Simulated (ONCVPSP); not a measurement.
**An ONCV potential for platinum, from input to tests**

Aim: build the potential from the settings below, then test how well it stands in for the atom: other configurations, scattering, ghost states and the plane-wave cutoff that it needs.

Method: ONCVPSP 4.0.1, PBEsol, non-relativistic.

### Step 1. The atom and the settings

The settings as typed:

| Quantity | Value |
| --- | --- |
| element | platinum (Pt, Z = 78) |
| type | optimised norm-conserving Vanderbilt (ONCV) |
| frozen core | [Kr] 4d10 4f14 |
| valence charge | 18 |
| reference configuration | 5s2 5p6 5d8 (charge +2) |
| partial waves | 5s: rc 1.80 bohr, ncon 4, nbas 8, qcut 6.2 1/bohr, 1 projector; 5p: rc 1.65 bohr, ncon 5, nbas 9, qcut 9.5 1/bohr, local; 5d: rc 2.28 bohr, ncon 3, nbas 7, qcut 8.2 1/bohr, 1 projector |
| local potential | the p channel |
| core correction | Teter function, fcfact 3.5, rcfact 1.6 |

The nodes and maxima of the atom's own shells, from an earlier all-electron run, set the scale for the radii.

All-electron outer shells of the reference configuration (PBEsol, non-relativistic, ld1.x):

```tsv
shell	level (eV)	outermost node (bohr)	outermost maximum (bohr)
5s	-100.55	0.54	0.96
5p	-71.42	0.55	1.02
5d	-26.65	0.57	1.23
6s	-19.07	1.25	2.41
6p	-13.50	1.38	2.87
```

### Step 2. The generation run

Pt.dat

```
# ATOM AND REFERENCE CONFIGURATION
# atsym  z   nc   nv     iexc    psfile
  Pt 78.00   10    3  -116133      upf
#
#   n    l    f
    1    0    2.00
    2    0    2.00
    2    1    6.00
    3    0    2.00
    3    1    6.00
    3    2   10.00
    4    0    2.00
    4    1    6.00
    4    2   10.00
    4    3   14.00
    5    0    2.00
    5    1    6.00
    5    2    8.00
#
# PSEUDOPOTENTIAL AND OPTIMIZATION
# lmax
    2
#
#   l,   rc,      ep,       ncon, nbas, qcut
    0    1.80    0.00    4    8    6.20
    1    1.65    0.00    5    9    9.50
    2    2.28    0.00    3    7    8.20
#
# LOCAL POTENTIAL
# lloc, lpopt,  rc(5),   dvloc0
    1    5    1.65    0.00
#
# VANDERBILT-KLEINMAN-BYLANDER PROJECTORs
# l, nproj, debl
    0    1    3.10
    1    0    1.80
    2    1    2.80
#
# MODEL CORE CHARGE
# icmod, fcfact, rcfact
    3    3.50    1.60
#
# LOG DERIVATIVE ANALYSIS
# epsh1, epsh2, depsh
   -5.00    5.00    0.04
#
# OUTPUT GRID
# rlmax, drl
    6.00    0.01
#
# TEST CONFIGURATIONS
# ncnf
    4
# nvcnf
#   n    l    f
    4
    5    0    2.00
    5    1    6.00
    5    2    9.00
    6    0    1.00
#
    3
    5    0    2.00
    5    1    6.00
    5    2    9.00
#
    3
    5    0    2.00
    5    1    6.00
    5    2    7.00
#
    4
    5    0    2.00
    5    1    6.00
    5    2    9.00
    6    0    0.50
#
```

On the command line:

```
$ oncvpspnr.x < Pt.dat > Pt.out
```

The output, Pt.out (without the consistency checks and plot data):

```text
ONCVPSP  (Optimized Norm-Conservinng Vanderbilt PSeudopotential)
scalar-relativistic version 4.0.1

#   n    l    f        energy (Ha)
    1    0    2.00    -2.6148894E+03
    2    0    2.00    -4.3574133E+02
    2    1    6.00    -4.1875119E+02
    3    0    2.00    -1.0205950E+02
    3    1    6.00    -9.4068525E+01
    3    2   10.00    -7.9148494E+01
    4    0    2.00    -2.1889636E+01
    4    1    6.00    -1.8464727E+01
    4    2   10.00    -1.2175190E+01
    4    3   14.00    -3.7839957E+00
    5    0    2.00    -3.6952536E+00
    5    1    6.00    -2.6247863E+00
    5    2    8.00    -9.7928462E-01

Reference configufation results
  iterations    22
  all-electron total energy (Ha)   -1.73294652D+04

Begin loop to  construct optimized pseudo wave functions
and semi-local pseudopoentials for all angular momenta

Calculating optimized projector #   1

 for l=   0

    Fraction of norm inside rc  0.971873
    Optimizing pswf for qcut=   6.21 a_B^-1,  ecut=  19.25 Ha
    Residual kinetic energy error=  2.80D-05 Ha

    Energy error per electron        Cutoff
         Ha          eV             Ha
         0.01000     0.27211       10.18
         0.00100     0.02721       14.53
         0.00010     0.00272       17.45
         0.00001     0.00027       36.88

Calculating optimized projector #   1

 for l=   1

    Fraction of norm inside rc  0.897464
    Optimizing pswf for qcut=   9.50 a_B^-1,  ecut=  45.11 Ha
    Residual kinetic energy error=  1.70D-06 Ha

    Energy error per electron        Cutoff
         Ha          eV             Ha
         0.01000     0.27211       24.08
         0.00100     0.02721       31.81
         0.00010     0.00272       37.14
         0.00001     0.00027       41.76

Calculating optimized projector #   1

 for l=   2

    Fraction of norm inside rc  0.887562
    Optimizing pswf for qcut=   8.20 a_B^-1,  ecut=  33.59 Ha
    Residual kinetic energy error=  6.50D-10 Ha

    Energy error per electron        Cutoff
         Ha          eV             Ha
         0.01000     0.27211       14.44
         0.00100     0.02721       18.44
         0.00010     0.00272       21.94
         0.00001     0.00027       24.82

Construct Vanderbilt / Kleinmman-Bylander projectors

Model core correction analysis
  based on d2Exc/dn_idn_j

d2excae - all-electron derivatives

   -2.652795D-02   -2.452029D-02   -1.614433D-02
   -2.452035D-02   -2.357927D-02   -1.742324D-02
   -1.614441D-02   -1.742325D-02   -1.892115D-02

d2excps - pseudofunction derivatives with no core correction

   -4.493285D-02   -3.052866D-02   -1.786717D-02
   -3.052952D-02   -2.960748D-02   -2.015517D-02
   -1.786735D-02   -2.015530D-02   -2.033464D-02

rms 2nd derivative error    7.227668E-03

rmatch, rhocmatch    0.8312   15.8119

Teter function model core charge with specified parameters

d2excps - pseudofunction derivatives with core correction

   -2.344826D-02   -2.047682D-02   -1.344137D-02
   -2.047680D-02   -2.142798D-02   -1.609012D-02
   -1.344132D-02   -1.609007D-02   -1.812923D-02

rms 2nd derivative error    2.699934E-03

Pseudoatom total energy -116.272909

Diagnostic tests using Vanderbilt-Kleinman-Bylander pseudopotentials
  1 or more projectors used as specified by nproj input data

   l    rcore       rmatch      e in        delta e   norm test  slope test

   0   1.8090016   1.8639268  -3.6952536   0.0000002   1.0000003   1.0000004

   1   1.6537477   1.7039590  -2.6247863   0.0000000   1.0000000   1.0000000

   2   2.2843371   2.3536946  -0.9792846  -0.0000010   1.0000087   1.0000075

 Testing for bound ghosts
   n   l    E NL Schr. Eq   E Basis Diag.   E Cutoff

   1   0       -3.695253       -3.695127     58.41

   3   2       -0.979286       -0.978897     35.53

 Testing for highly-localized positive-energy ghosts
       l    <radius>/rc     E Basis Diag.   E Cutoff

Test configuration 0

   n   l     f        eae           eps        diff
   1   0  2.0000-2614.88940361
   2   0  2.0000 -435.74132993
   2   1  6.0000 -418.75119150
   3   0  2.0000 -102.05950313
   3   1  6.0000  -94.06852516
   3   2 10.0000  -79.14849403
   4   0  2.0000  -21.88963562
   4   1  6.0000  -18.46472662
   4   2 10.0000  -12.17519044
   4   3 14.0000   -3.78399572
   5   0  2.0000   -3.69525359   -3.69525338    2.07D-07
   5   1  6.0000   -2.62478631   -2.62478631    0.00D+00
   5   2  8.0000   -0.97928462   -0.97928566   -1.04D-06

    Total energies and differences
      AE_ref= -1.73294652D+04  AE_tst= -1.73294652D+04  dif=  0.00D+00
      PS_ref= -1.16272909D+02  PS_tst= -1.16272909D+02  dif= -6.71D-12
      PSP excitation error=  6.71D-12

Test configuration 1

psatom: WARNING lschvkbb convergence error n,l,iter=   2   0   2
ea(ii),et,emin,emax -3.821550E-01 -4.203705E-01 -4.203705E-01 -4.203705E-01
run_config: WARNING for fully non-local PS atom, stg. 2
 WARNING no output for configuration 2

Test configuration 2

   n   l     f        eae           eps        diff
   1   0  2.0000-2614.40622012
   2   0  2.0000 -435.25663564
   2   1  6.0000 -418.26652475
   3   0  2.0000 -101.57602568
   3   1  6.0000  -93.58500300
   3   2 10.0000  -78.66466414
   4   0  2.0000  -21.40686777
   4   1  6.0000  -17.98196066
   4   2 10.0000  -11.69241096
   4   3 14.0000   -3.30155758
   5   0  2.0000   -3.22179748   -3.23688197   -1.51D-02
   5   1  6.0000   -2.15664978   -2.16683271   -1.02D-02
   5   2  9.0000   -0.54381716   -0.54871398   -4.90D-03

    Total energies and differences
      AE_ref= -1.73294652D+04  AE_tst= -1.73302224D+04  dif= -7.57D-01
      PS_ref= -1.16272909D+02  PS_tst= -1.17032833D+02  dif= -7.60D-01
      PSP excitation error=  2.78D-03

Test configuration 3

   n   l     f        eae           eps        diff
   1   0  2.0000-2615.43539621
   2   0  2.0000 -436.28917167
   2   1  6.0000 -419.29910674
   3   0  2.0000 -102.60460951
   3   1  6.0000  -94.61374955
   3   2 10.0000  -79.69432766
   4   0  2.0000  -22.43293632
   4   1  6.0000  -19.00800619
   4   2 10.0000  -12.71844150
   4   3 14.0000   -4.32650325
   5   0  2.0000   -4.22173163   -4.20117466    2.06D-02
   5   1  6.0000   -3.14379340   -3.12893842    1.49D-02
   5   2  7.0000   -1.46172714   -1.45344692    8.28D-03

    Total energies and differences
      AE_ref= -1.73294652D+04  AE_tst= -1.73282482D+04  dif=  1.22D+00
      PS_ref= -1.16272909D+02  PS_tst= -1.15059800D+02  dif=  1.21D+00
      PSP excitation error=  3.91D-03

Test configuration 4

psatom: WARNING lschvkbb convergence error n,l,iter=   2   0   2
ea(ii),et,emin,emax -3.821550E-01 -4.203705E-01 -4.203705E-01 -4.203705E-01
run_config: WARNING for fully non-local PS atom, stg. 2
 WARNING no output for configuration 5
```

The banner says scalar-relativistic, but this is the non-relativistic program.

Run time: 5.4 s. Hardware: 1 thread, shared host.

Partial waves on a coarse radial grid (AE all-electron, PS pseudo):

| r (bohr) | 5d AE | 5d PS |
| --- | --- | --- |
| 0.114 | 0.2856 | 0.0036 |
| 0.228 | -0.1353 | 0.0273 |
| 0.342 | -0.4256 | 0.0854 |
| 0.456 | -0.3117 | 0.1823 |
| 0.570 | -0.0141 | 0.3116 |
| 0.684 | 0.2969 | 0.4583 |
| 0.798 | 0.5491 | 0.6036 |
| 0.912 | 0.7254 | 0.7294 |
| 1.026 | 0.8320 | 0.8230 |
| 1.140 | 0.8831 | 0.8784 |
| 1.254 | 0.8936 | 0.8968 |
| 1.368 | 0.8760 | 0.8843 |
| 1.482 | 0.8401 | 0.8494 |
| 1.596 | 0.7930 | 0.8005 |
| 1.710 | 0.7398 | 0.7445 |
| 1.824 | 0.6839 | 0.6863 |
| 1.938 | 0.6278 | 0.6287 |
| 2.052 | 0.5729 | 0.5732 |
| 2.166 | 0.5204 | 0.5204 |
| 2.280 | 0.4708 | 0.4708 |
| 2.394 | 0.4244 | 0.4244 |
| 2.508 | 0.3815 | 0.3815 |
| 2.622 | 0.3420 | 0.3420 |
| 2.736 | 0.3060 | 0.3060 |
| 2.850 | 0.2732 | 0.2732 |
| 2.964 | 0.2435 | 0.2435 |

Densities times 4π (e/bohr³); a dash where the program caps the true core:

| r (bohr) | pseudo valence | true core | model core |
| --- | --- | --- | --- |
| 0.114 | 4.949 | – | 54.07 |
| 0.342 | 6.901 | – | 44.84 |
| 0.570 | 11.95 | – | 30.63 |
| 0.798 | 15.72 | 21.21 | 16.96 |
| 1.026 | 13.68 | 3.028 | 7.404 |
| 1.254 | 8.621 | 0.5123 | 2.418 |
| 1.482 | 4.534 | 0.09917 | 0.5325 |
| 1.710 | 2.233 | 0.02091 | 0.06 |
| 1.938 | 1.099 | 0.00467 | 0.0006681 |
| 2.166 | 0.5519 | 0.001084 | 0.001095 |
| 2.394 | 0.2827 | 0.000259 | 0.0005447 |
| 2.622 | 0.1469 | 6.324e-05 | 6.495e-06 |
| 2.850 | 0.07722 | 1.573e-05 | 4.795e-05 |

### Step 3. Transferability, from the output's test configurations

2 tests gave no usable energy difference (5s2 5p6 5d9 6s1; 5s2 5p6 5d9 6s0.5).

Energies count from the reference configuration 5s2 5p6 5d8; the error is all-electron less pseudo.

```tsv
valence configuration	charge	ΔE all-electron (eV)	error AE − PS (meV)
5s2 5p6 5d9	+1	-20.603	+76
5s2 5p6 5d7	+3	33.117	+106
```

### Step 4. Logarithmic derivatives

Taken from the files of the generation run. The phase is arctan(r·R′/R) of the radial function R, unwrapped, with energies in Ha. A pole is an energy at which the radial function vanishes at the test radius. The pseudo phase is shifted by a multiple of π to meet the all-electron one at the reference energy. Levels narrower than the energy grid can be missing from the poles. The last column is the largest difference on the grid between −0.5 and +0.5 Ha.

| channel | radius (bohr) | reference (Ha) | poles AE | poles PS | window around the reference with phases within 0.05 rad (Ha) | largest difference near zero (rad) |
| --- | --- | --- | --- | --- | --- | --- |
| s | 1.83 | -3.70 | -3.45, 4.48 | -3.45, 2.58 | below -1.9 | 0.925 |
| p | 1.67 | -2.62 | -1.92 | -1.92 | below 0.2 | 0.054 |
| d | 2.31 | -0.98 | -0.69, 3.57 | -0.74, -0.12, 4.80 | -1.2 to -0.7 | 2.877 |

Phases (rad) along the scan:

| E (Ha) | d AE | d PS | p AE | p PS |
| --- | --- | --- | --- | --- |
| -4.96 | 1.396 | 1.396 | 1.191 | 1.188 |
| -4.48 | 1.383 | 1.382 | 1.104 | 1.100 |
| -4.00 | 1.367 | 1.365 | 0.927 | 0.920 |
| -3.52 | 1.345 | 1.343 | 0.410 | 0.397 |
| -3.04 | 1.315 | 1.312 | -0.793 | -0.797 |
| -2.56 | 1.268 | 1.262 | -1.338 | -1.338 |
| -2.08 | 1.180 | 1.168 | -1.530 | -1.531 |
| -1.60 | 0.920 | 0.881 | -1.633 | -1.637 |
| -1.12 | -0.860 | -0.879 | -1.709 | -1.717 |
| -0.64 | -1.601 | -1.679 | -1.780 | -1.794 |
| -0.16 | -1.817 | -4.681 | -1.858 | -1.885 |
| 0.32 | -2.094 | -4.893 | -1.962 | -2.016 |
| 0.80 | -2.942 | -5.090 | -2.124 | -2.248 |
| 1.28 | -4.083 | -5.573 | -2.423 | -2.736 |
| 1.76 | -4.422 | -6.847 | -3.003 | -3.527 |
| 2.24 | -4.555 | -7.439 | -3.696 | -4.060 |
| 2.72 | -4.628 | -7.627 | -4.103 | -4.307 |
| 3.20 | -4.679 | -7.717 | -4.308 | -4.438 |
| 3.68 | -4.721 | -7.772 | -4.424 | -4.518 |
| 4.16 | -4.761 | -7.812 | -4.498 | -4.574 |
| 4.64 | -4.807 | -7.844 | -4.550 | -4.615 |

### Step 5. Convergence and ghost test

From the same output: the cutoffs (Ha) at which the residual kinetic energy of the hardest occupied pseudo-wave falls to 1 and 0.1 mHa per electron are 32 Ha and 37 Ha.

The program's own ghost test: no bound ghost flagged; no localised positive-energy state flagged.

Cutoff (Ha) at which the first wave of each channel reaches a given error (Ha per electron):

| error | s | p | d |
| --- | --- | --- | --- |
| 1.0e-02 | 10.2 | 24.1 | 14.4 |
| 3.2e-03 | 12.7 | 28.4 | 16.5 |
| 1.0e-03 | 14.5 | 31.8 | 18.4 |
| 3.2e-04 | 16.0 | 34.7 | 20.2 |
| 1.0e-04 | 17.5 | 37.1 | 21.9 |
| 3.2e-05 | 20.1 | 39.5 | 23.4 |
| 1.0e-05 | 36.9 | 41.8 | 24.8 |

### Step 6. Outcome

| quantity | value |
| --- | --- |
| cutoffs for 1 and 0.1 mHa per electron, occupied waves | 32 Ha and 37 Ha |
| bound ghosts | none below the valence levels; a pole at negative energy in d is suspect |
| GHOST(+) flags | none at low energy |
| largest test error (AE − PS) | +106 meV, for 5s2 5p6 5d7 (2 tests unsolved) |
| largest phase difference near zero energy, channels read | 2.877 rad |
| rms error of d²Exc/dn², without and with the model core | 7.23 and 2.70 mHa |

What this shows: By total energies transferability is poor: the largest error is 106 meV on 33.1 eV, for 5s2 5p6 5d7. Of the tests 2 gave no usable energy difference, which is a warning in itself. By its cutoff, 32 Ha for the looser tolerance, it is of middling hardness. At the looser tolerance the 5p wave is the slowest; 5d needs 18 Ha. The ghost test, which looks below the valence levels, finds nothing, but the pseudo curve has an extra pole at negative energy (d at -0.12 Ha): a spurious bound state among the atom's levels is likely, and the file can't be cleared. Of the channels read, d scatters worst near zero energy, by up to 2.88 rad. A step near π is an extra or missing state, not a misfit of shape. The pseudo curves have a pole with no partner nearby in the atom's: d at -0.12 Ha. A non-relativistic atom is unphysical at this Z; the numbers test the scheme, not the element. All of this concerns the isolated atom, not yet a solid.
